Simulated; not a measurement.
CH6AlFGeO, SMILES O[CH2][GeH2][AlH][F], energies of removing a hydrogen

Computed with an electronic-structure code, Python API.

`ch6alfgeo.xyz`
```text
11

O    -0.98540    1.20820   -1.14550
C    -0.91640   -0.14380   -1.14050
Ge    0.64920   -0.66020   -0.16160
Al    0.59640    0.18750    2.13450
F     0.36920    1.93860    2.41960
H    -0.32140    1.60310   -1.76320
H    -1.77480   -0.57320   -0.63380
H    -0.81990   -0.52510   -2.18230
H     1.93850   -0.04280   -0.79190
H     0.79600   -2.20610   -0.10230
H     0.53400   -0.84320    3.38750
```

The script, `run_bde.py`:
```python
import dft

BASIS = "def2-SVP"
FUNCTIONAL = "CAM-B3LYP"


def total_energy(molecule, charge=0, unpaired=0):
    calc = (
        molecule.calculation()
        .basis(gaussian=BASIS)
        .functional(FUNCTIONAL)
    )
    if charge:
        calc = calc.charge(charge)
    if unpaired:
        calc = calc.spin("collinear", total=unpaired)
    report = calc.run(threads=1, pin="off").report
    if report["published_state_doubts"]:
        print("  doubts:", report["published_state_doubts"])
    return report["free_energy_ev"]

def without(molecule, index):
    rest = dft.Crystal.molecule()
    for i, site in enumerate(molecule.cartesian_sites):
        if i != index:
            rest = rest.atom(site.symbol, site.position_ang)
    return rest


def main() -> None:
    ch6alfgeo = dft.Crystal.molecule_from_extxyz("ch6alfgeo.xyz")

    whole = total_energy(ch6alfgeo, 0)
    hydrogen = total_energy(dft.Crystal.molecule().atom("H", (0, 0, 0)), 0, 1)
    print(f"E(molecule) = {whole:.5f} eV, E(H) = {hydrogen:.5f} eV")
    for index in [5, 7, 9]:
        radical = total_energy(without(ch6alfgeo, index), 0, 1)
        print(f"H{index}: homolysis {23.060548 * (radical + hydrogen - whole):.1f} kcal/mol")
        anion = total_energy(without(ch6alfgeo, index), -1)
        print(f"H{index}: loss of a proton {23.060548 * (anion - whole):.1f} kcal/mol")


if __name__ == "__main__":
    main()
```

`python run_bde.py` gives:
```text
E(molecule) = -69002.38544 eV, E(H) = -13.54842 eV
H5: homolysis 98.7 kcal/mol
H5: loss of a proton 381.4 kcal/mol
H7: homolysis 99.0 kcal/mol
H7: loss of a proton 402.4 kcal/mol
H9: homolysis 84.6 kcal/mol
H9: loss of a proton 375.1 kcal/mol
```

Reading the output:
- Total energies depend on the basis set; only differences at equal settings carry meaning.
- The geometry is a force-field or estimated start, not a minimum of this method, and the basis set is short of its limit. All parts are taken at fixed geometry, without zero-point energy.
- Anions want diffuse functions, which this basis lacks.
- Timing: 87 s on 1 thread of Arm Neoverse V1 (shared host), peak memory 0.53 GiB.

(Lines on the test bed's own set-up are left out of the output.)
